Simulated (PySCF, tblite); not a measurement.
# C3H10BGeN: geometry, infrared bands and NMR shifts

Aim: predict the infrared bands and NMR shifts of C3H10BGeN (`B[N](C)[GeH2][CH]=C`).

Computed with tblite 0.8.0 and PySCF 2.14.0, with density-fitted response routines of our own, on a single molecule in the gas phase. Atoms are numbered from 0 throughout.

## Step 1: The molecule as given

16 atoms, charge 0, multiplicity 1; geometry from: force field or distance geometry start.

Bonds of the start (Å): B0–N1 1.53, N1–C2 1.47, N1–Ge3 1.87, Ge3–C4 1.94, C4–C5 1.33, B0–H6 1.21, B0–H7 1.17, C2–H8 1.12, C2–H9 1.10, C2–H10 1.10, Ge3–H11 1.55, Ge3–H12 1.56, C4–H13 1.10, C5–H14 1.09, C5–H15 1.06.

## Step 2: Geometry optimisation with GFN2-xTB

What the job is given:

```
{"job": {"kind": "relax", "xc": "GFN2-xTB", "basis": "xTB"}, "charge": 0, "multiplicity": 1}
B     -1.370100    -1.144000    -0.812100
N     -1.173500     0.338300    -0.480800
C     -2.192900     0.664000     0.526000
Ge     0.445400     0.562000     0.433200
C      1.966500     0.069600    -0.657600
C      3.056700    -0.453200    -0.091900
H     -2.466200    -1.582000    -0.568300
H     -0.949500    -1.462500    -1.857800
H     -2.053900    -0.118500     1.315000
H     -3.209100     0.678800     0.094600
H     -1.992400     1.658900     0.957900
H      0.553700     2.077800     0.746100
H      0.444700    -0.184000     1.800300
H      1.960900     0.213300    -1.743400
H      3.060700    -0.583200     0.988900
H      3.911300    -0.726500    -0.661400
```

Started as:

```
$ OMP_NUM_THREADS=1 python probes_run.py task.json out
```

The driver reads the jobs from task.json and runs them one after another.

Log:

```text
step      E/eV     max force
  0    -477.15411    3.433
  1    -477.49202    2.401
  2    -477.74569    3.240
  3    -477.91762    1.145
  4    -477.99950    0.960
  5    -478.04653    0.687
  6    -478.08518    0.665
  7    -478.12639    0.621
  8    -478.16250    0.638
  9    -478.20561    0.814
 10    -478.24765    0.756
 11    -478.28604    0.545
 12    -478.31940    0.542
 13    -478.34549    0.498
 14    -478.36228    0.338
 15    -478.37766    0.391
 16    -478.39265    0.396
 17    -478.40800    0.391
 18    -478.42106    0.357
 19    -478.43076    0.311
 20    -478.43881    0.264
 21    -478.44689    0.290
 22    -478.45630    0.340
 23    -478.46564    0.281
 24    -478.47226    0.208
 25    -478.47698    0.196
 26    -478.48134    0.193
 27    -478.48474    0.197
 28    -478.48799    0.170
 29    -478.49109    0.147
 30    -478.49466    0.176
 31    -478.49634    0.134
 32    -478.49785    0.080
 33    -478.49876    0.077
 34    -478.49983    0.097
 35    -478.50083    0.108
 36    -478.50172    0.081
 37    -478.50246    0.061
 38    -478.50325    0.071
 39    -478.50423    0.113
 40    -478.50539    0.141
 41    -478.50654    0.118
 42    -478.50762    0.079
 43    -478.50872    0.088
 44    -478.50983    0.086
 45    -478.51081    0.098
 46    -478.51160    0.076
 47    -478.51234    0.068
 48    -478.51315    0.068
 49    -478.51389    0.071
 50    -478.51443    0.067
 51    -478.51487    0.057
 52    -478.51532    0.067
 53    -478.51582    0.081
 54    -478.51627    0.071
 55    -478.51660    0.049
 56    -478.51687    0.050
 57    -478.51716    0.045
 58    -478.51748    0.056
 59    -478.51779    0.047
 60    -478.51806    0.048
 61    -478.51831    0.047
 62    -478.51855    0.038
 63    -478.51879    0.038
 64    -478.51898    0.036
 65    -478.51914    0.028
 66    -478.51929    0.038
 67    -478.51946    0.045
 68    -478.51965    0.039
 69    -478.51987    0.045
 70    -478.52012    0.054
 71    -478.52041    0.044
 72    -478.52067    0.040
 73    -478.52086    0.033
 74    -478.52102    0.032
 75    -478.52118    0.036
 76    -478.52141    0.039
 77    -478.52172    0.044
 78    -478.52206    0.049
 79    -478.52231    0.035
 80    -478.52248    0.039
 81    -478.52265    0.035
 82    -478.52289    0.031
 83    -478.52313    0.042
 84    -478.52346    0.045
 85    -478.52379    0.048
 86    -478.52413    0.051
 87    -478.52448    0.043
 88    -478.52485    0.045
 89    -478.52522    0.046
 90    -478.52552    0.051
 91    -478.52543    0.077
 92    -478.52606    0.051
 93    -478.52635    0.044
 94    -478.52712    0.038
 95    -478.52738    0.043
 96    -478.52770    0.044
 97    -478.52791    0.033
 98    -478.52814    0.027
 99    -478.52819    0.027
100    -478.52829    0.025
101    -478.52838    0.031
102    -478.52852    0.032
103    -478.52865    0.032
104    -478.52878    0.030
105    -478.52888    0.025
106    -478.52898    0.027
107    -478.52906    0.021
108    -478.52910    0.010
109    -478.52912    0.008
```

Relaxation path: (not every step is listed)

| step | energy from step 0 (eV) | largest force (eV/Å) |
| --- | --- | --- |
| 0 | 0.0000 | 3.4331 |
| 1 | -0.3379 | 2.4011 |
| 2 | -0.5916 | 3.2401 |
| 3 | -0.7635 | 1.1449 |
| 4 | -0.8454 | 0.9599 |
| 5 | -0.8924 | 0.6874 |
| 6 | -0.9311 | 0.6647 |
| 7 | -0.9723 | 0.6214 |
| 8 | -1.0084 | 0.6382 |
| 17 | -1.2539 | 0.3910 |
| 26 | -1.3272 | 0.1926 |
| 35 | -1.3467 | 0.1080 |
| 44 | -1.3557 | 0.0857 |
| 53 | -1.3617 | 0.0809 |
| 62 | -1.3644 | 0.0382 |
| 71 | -1.3663 | 0.0441 |
| 80 | -1.3684 | 0.0387 |
| 89 | -1.3711 | 0.0465 |
| 98 | -1.3740 | 0.0270 |
| 104 | -1.3747 | 0.0297 |
| 105 | -1.3748 | 0.0254 |
| 106 | -1.3749 | 0.0270 |
| 107 | -1.3750 | 0.0212 |
| 108 | -1.3750 | 0.0103 |
| 109 | -1.3750 | 0.0079 |

Distances of close pairs at the start and the end, largest changes first:

| bond | before (Å) | after (Å) | change (Å) |
| --- | --- | --- | --- |
| B0–N1 | 1.532 | 1.387 | -0.145 |
| Ge3–H12 | 1.557 | 1.515 | -0.042 |
| Ge3–H11 | 1.552 | 1.517 | -0.034 |
| B0–H6 | 1.205 | 1.174 | -0.032 |
| C2–H8 | 1.120 | 1.095 | -0.025 |
| C5–H15 | 1.063 | 1.080 | +0.017 |
| N1–C2 | 1.469 | 1.453 | -0.016 |
| C2–H9 | 1.104 | 1.088 | -0.016 |

The next job starts from the end point, and lists it.

## Step 3: Vibrational analysis with GFN2-xTB

What the job is given:

```
{"job": {"kind": "ir", "xc": "GFN2-xTB", "basis": "xTB"}, "charge": 0, "multiplicity": 1}
B     -1.315470    -0.942127    -1.042040
N     -1.144247     0.001987    -0.040732
C     -2.263860     0.557701     0.700099
Ge     0.492644     0.670297     0.530034
C      1.955358     0.076071    -0.610147
C      2.973661    -0.653879    -0.185746
H     -2.392680    -1.313107    -1.324399
H     -0.364168    -1.354191    -1.591783
H     -2.150496     0.360463     1.770974
H     -3.199236     0.118540     0.359903
H     -2.312438     1.642974     0.564417
H      0.313698     2.177124     0.534416
H      0.671300     0.237342     1.971186
H      1.903018     0.365123    -1.652307
H      3.056561    -0.958920     0.846089
H      3.768758    -0.976455    -0.841377
```

Log:

```text
mode    cm-1     km/mol
  1      41.6      0.72
  2      55.7      0.54
  3     105.4      0.36
  4     133.9      0.69
  5     241.7      0.35
  6     260.0      3.05
  7     266.1      1.13
  8     321.4     16.11
  9     428.7     41.80
 10     472.7      3.51
 11     509.2     65.80
 12     537.3     39.93
 13     574.9     50.67
 14     638.4      9.53
 15     697.5    280.17
 16     826.7    211.76
 17     850.6    128.68
 18     895.2     17.27
 19     915.4     22.62
 20     991.7     14.34
 21    1006.0     68.88
 22    1020.5     18.36
 23    1107.7      0.78
 24    1134.9     24.10
 25    1184.4     31.39
 26    1241.9      5.00
 27    1387.6    125.84
 28    1400.2      2.47
 29    1426.3     57.47
 30    1479.3      6.92
 31    1487.9     12.89
 32    1654.6      6.98
 33    1861.7    294.25
 34    1914.5    539.14
 35    2586.0    160.17
 36    2607.8    232.31
 37    2913.9     53.11
 38    2934.7     43.06
 39    3018.1     38.89
 40    3026.2     28.41
 41    3066.7     26.69
 42    3090.0     39.38
```

The strongest bands and the atoms that carry them (share of the mass-weighted mode):

| cm⁻¹ | km/mol | atoms |
| --- | --- | --- |
| 698 | 280.2 | H11 63 %, H12 27 % |
| 827 | 211.8 | H12 48 %, H11 48 % |
| 851 | 128.7 | H7 37 %, H6 35 %, B0 26 % |
| 1388 | 125.8 | N1 28 %, B0 26 %, C2 13 %, H9 12 % |
| 1862 | 294.2 | H11 60 %, H12 39 % |
| 1914 | 539.1 | H12 59 %, H11 39 % |
| 2586 | 160.2 | H6 51 %, H7 46 % |
| 2608 | 232.3 | H7 47 %, H6 42 %, B0 11 % |

## Step 4: Shielding tensors: PBE0/pcSseg-1

Settings changed since step 3:

```diff
@@ -1,2 +1,2 @@
-{"job": {"kind": "ir", "xc": "GFN2-xTB", "basis": "xTB"}, "charge": 0, "multiplicity": 1}
+{"job": {"kind": "nmr", "xc": "PBE0", "basis": "pcSseg-1"}, "charge": 0, "multiplicity": 1}
 B     -1.315470    -0.942127    -1.042040
```

Method: GIAO PBE0/pcSseg-1 NMR shielding, non-relativistic, gas phase.

Log:

```text
coarse grid: 57976 points
cycle   1  E = -2276.1000539147  dE = -2.534e-01  |g| = 9.274e-01  |ddm| = 3.536e+00
cycle   2  E = -2276.0680839232  dE =  3.197e-02  |g| = 9.803e-01  |ddm| = 1.061e+00
cycle   3  E = -2276.1777623418  dE = -1.097e-01  |g| = 1.252e-01  |ddm| = 6.695e-01
cycle   4  E = -2276.1796946101  dE = -1.932e-03  |g| = 7.227e-02  |ddm| = 1.121e-01
cycle   5  E = -2276.1807640626  dE = -1.069e-03  |g| = 6.965e-03  |ddm| = 5.076e-02
cycle   6  E = -2276.1807759767  dE = -1.191e-05  |g| = 1.634e-03  |ddm| = 9.071e-03
cycle   7  E = -2276.1807767041  dE = -7.274e-07  |g| = 4.727e-04  |ddm| = 1.925e-03
final grid: 122584 points
cycle   8  E = -2276.1808090606  dE =  6.620e-09  |g| = 5.682e-04  |ddm| = 1.270e-03
cycle   9  E = -2276.1808089657  dE =  9.497e-08  |g| = 8.363e-04  |ddm| = 9.987e-04
cycle  10  E = -2276.1808091378  dE = -1.721e-07  |g| = 1.131e-04  |ddm| = 6.173e-04
cycle  11  E = -2276.1808091411  dE = -3.255e-09  |g| = 1.275e-05  |ddm| = 9.568e-05
cycle  12  E = -2276.1808091411  dE = -2.683e-11  |g| = 1.335e-06  |ddm| = 9.061e-06
converged SCF energy = -2276.1808091411

GIAO shielding tensors (ppm)
atom      isotropic    diamagn.    paramagn.     s11        s22        s33       span
  0 B       59.764     199.429    -139.665     26.190     43.655    109.448     83.258
  1 N      125.865     329.028    -203.163      1.749    138.814    237.033    235.283
  2 C      140.766     243.526    -102.761    112.327    124.181    185.789     73.462
  3 Ge    1393.126    2757.288   -1364.162   1292.047   1361.147   1526.184    234.137
  4 C       46.073     260.115    -214.042    -69.593     35.471    172.341    241.934
  5 C       43.590     254.013    -210.423    -80.099     48.537    162.332    242.431
  6 H       26.635      32.275      -5.639     24.571     26.621     28.714      4.144
  7 H       27.146      33.925      -6.779     24.989     25.343     31.107      6.119
  8 H       28.577      28.890      -0.313     24.088     26.767     34.877     10.790
  9 H       28.156      28.731      -0.575     24.437     26.429     33.602      9.165
 10 H       28.499      28.634      -0.134     24.268     26.544     34.685     10.418
 11 H       26.709      30.106      -3.397     20.510     22.347     37.270     16.760
 12 H       26.860      30.902      -4.041     20.819     22.497     37.266     16.447
 13 H       25.007      32.317      -7.310     23.032     23.902     28.087      5.054
 14 H       25.488      31.601      -6.113     21.497     24.279     30.687      9.191
 15 H       25.105      28.293      -3.188     21.932     24.373     29.009      7.077
```

Wall time 44 s (1 thread of Intel Xeon Platinum 8259CL at 2.50GHz, shared host); peak memory 0.95 GiB.

Shifts follow as δ = σ(reference) − σ, with reference shieldings (ppm) from runs at the same level and on the same kind of geometry: ¹H TMS 31.72, ¹³C TMS 186.9, ¹⁵N NH3 267.7, ¹¹B BF3·OEt2 100.1, ⁷³Ge GeMe4 1331. The references are single molecules in the gas phase, so shifts against H2O, NH3, PH3, H3PO4 or CFCl3 are not on the usual liquid scales and can be off by tens of ppm. Atoms listed in one row are averaged.

| atoms | environment | σ (ppm) | δ (ppm) |
| --- | --- | --- | --- |
| C5 | terminal =CH2 carbon | 43.6 | 143.3 |
| C4 | alkene CH | 46.1 | 140.9 |
| C2 | methyl carbon bonded to N | 140.8 | 46.2 |
| H13 | hydrogen on an alkene CH | 25.01 | 6.71 |
| H15 | hydrogen on a terminal =CH2 carbon | 25.10 | 6.61 |
| H14 | hydrogen on a terminal =CH2 carbon | 25.49 | 6.23 |
| H11, H12 | hydrogen on a germanium bonded to C, N | 26.78 | 4.93 |
| H6, H7 | hydrogen on a boron bonded to N | 26.89 | 4.83 |
| H8, H9, H10 | hydrogen on a methyl carbon bonded to N | 28.41 | 3.31 |
| B0 | boron bonded to N, 2 H | 59.8 | 40.3 |
| N1 | nitrogen bonded to C, B, Ge | 125.9 | 141.9 |
| Ge3 | germanium bonded to C, N, 2 H | 1393 | -62 |

Charges from the same density, by scheme (e):

| atoms | Mulliken | IAO | Hirshfeld | ESP fit |
| --- | --- | --- | --- | --- |
| B0 | 0.16 | -0.05 | 0.07 | 0.10 |
| N1 | -0.83 | -0.42 | -0.19 | -0.06 |
| C2 | -0.06 | -0.30 | -0.07 | -0.41 |
| Ge3 | 0.71 | 0.76 | 0.40 | 0.34 |
| C4 | -0.49 | -0.38 | -0.12 | -0.22 |
| C5 | -0.12 | -0.27 | -0.08 | -0.33 |

Mayer bond orders: B0–N1 1.35, N1–C2 0.93, N1–Ge3 0.74, Ge3–C4 0.93, C4–C5 1.95.

The fields below are evaluated on a grid from the run's orbitals.

Frontier orbitals at PBE0/pcSseg-1, with the share of their density that lies nearest to each atom:

| orbital | energy (eV) | lies on |
| --- | --- | --- |
| HOMO | -7.67 | N1 53 %; B0 14 %; H8, H10, H12 about 6 % each |
| LUMO | -0.49 | C4, C5 about 28 % each; H14, H15 about 8 % each; Ge3 7 % |

ELF in a plane through or near 9 of the atoms.

Ten even steps from ' ' (0.00) to '@' (1.00):
```
                                                        
                                                        
                                                        
                                                        
                        ....                            
                      ::====::..                        
            ....      ----::--..    ::::                
          ..--==::..::::--**....  --****::              
          ::==****==++::++**::--::==::::--..            
      ..**%%##..####**##....==%%**%%----@@@@##          
      **@@@@@@--%%##**##==::**==####++%%@@@@@@..        
      ##@@@@@@****##**--    --##%%++..--@@@@%%          
      --@@@@%%----==--    ====::::--..  ::==..          
        ..::..  ....    @@@@@@::++@@@@@@                
                      ==@@@@@@##++@@@@@@**              
                      ++@@@@@@==++@@@@@@**              
                      ..##@@++..::%%@@@@::              
                                  ....                  
                                                        
                                                        
```
The map spans 13.1 Å across and 9.7 Å up, centred on the molecule. Atoms in the plane (x, y in Å): B0 (1.0, -1.6), N1 (1.1, -0.2), C2 (2.4, 0.5), Ge3 (-0.3, 0.9), C5 (-3.0, 0.0), H6 (2.0, -2.3), H7 (0.0, -2.1), H9 (3.2, -0.3), H15 (-3.9, -0.5).

On the surface of density 0.002 e/bohr³ the electrostatic potential runs from -0.70 to 0.94 V.

## Step 5: Outcome

| quantity | value |
| --- | --- |
| strongest single infrared mode (GFN2-xTB) | 1914 cm⁻¹, 539 km/mol |
| zero-point energy (GFN2-xTB) | 74.8 kcal/mol |
| ¹³C shifts against TMS (PBE0/pcSseg-1) | 143.3, 140.9, 46.2 ppm |
| ¹H shifts against TMS (PBE0/pcSseg-1, means over atoms taken as alike) | 6.71, 6.61, 6.23, 4.93, 4.83, 3.31 ppm |
| ¹¹B shifts against BF3·OEt2 (PBE0/pcSseg-1) | 40.3 ppm |
| ¹⁵N shifts against NH3 (PBE0/pcSseg-1) | 141.9 ppm |
| ⁷³Ge shifts against GeMe4 (PBE0/pcSseg-1) | -62 ppm |
| surface potential, least and greatest | -0.70 V and 0.94 V |

In words: Relaxing lowered the energy by 1.375 eV in 109 steps; the close pair that moved most is B0–N1, from 1.532 to 1.387 Å. No mode is imaginary among the 42: a minimum at this level. The strongest single mode, at 1914 cm⁻¹, moves mainly H12 and H11. Unscaled tight-binding wavenumbers are off by several per cent, some by more. Its intensities can rank the bands wrongly. C5 (terminal =CH2 carbon) lies farthest downfield among carbon, at 143.3 ppm; the olefinic region. H13 (hydrogen on an alkene CH) lies farthest downfield among hydrogen, at 6.71 ppm; attached to an sp2 carbon and in the plane of the double bond. By nearest atom (PBE0/pcSseg-1), the HOMO sits on N1 53 %; B0 14 % and the LUMO on C4, C5 about 28 % each; H14, H15 about 8 % each. Spin-orbit coupling is left out, which matters for shieldings and couplings at and beside the heavy atoms.
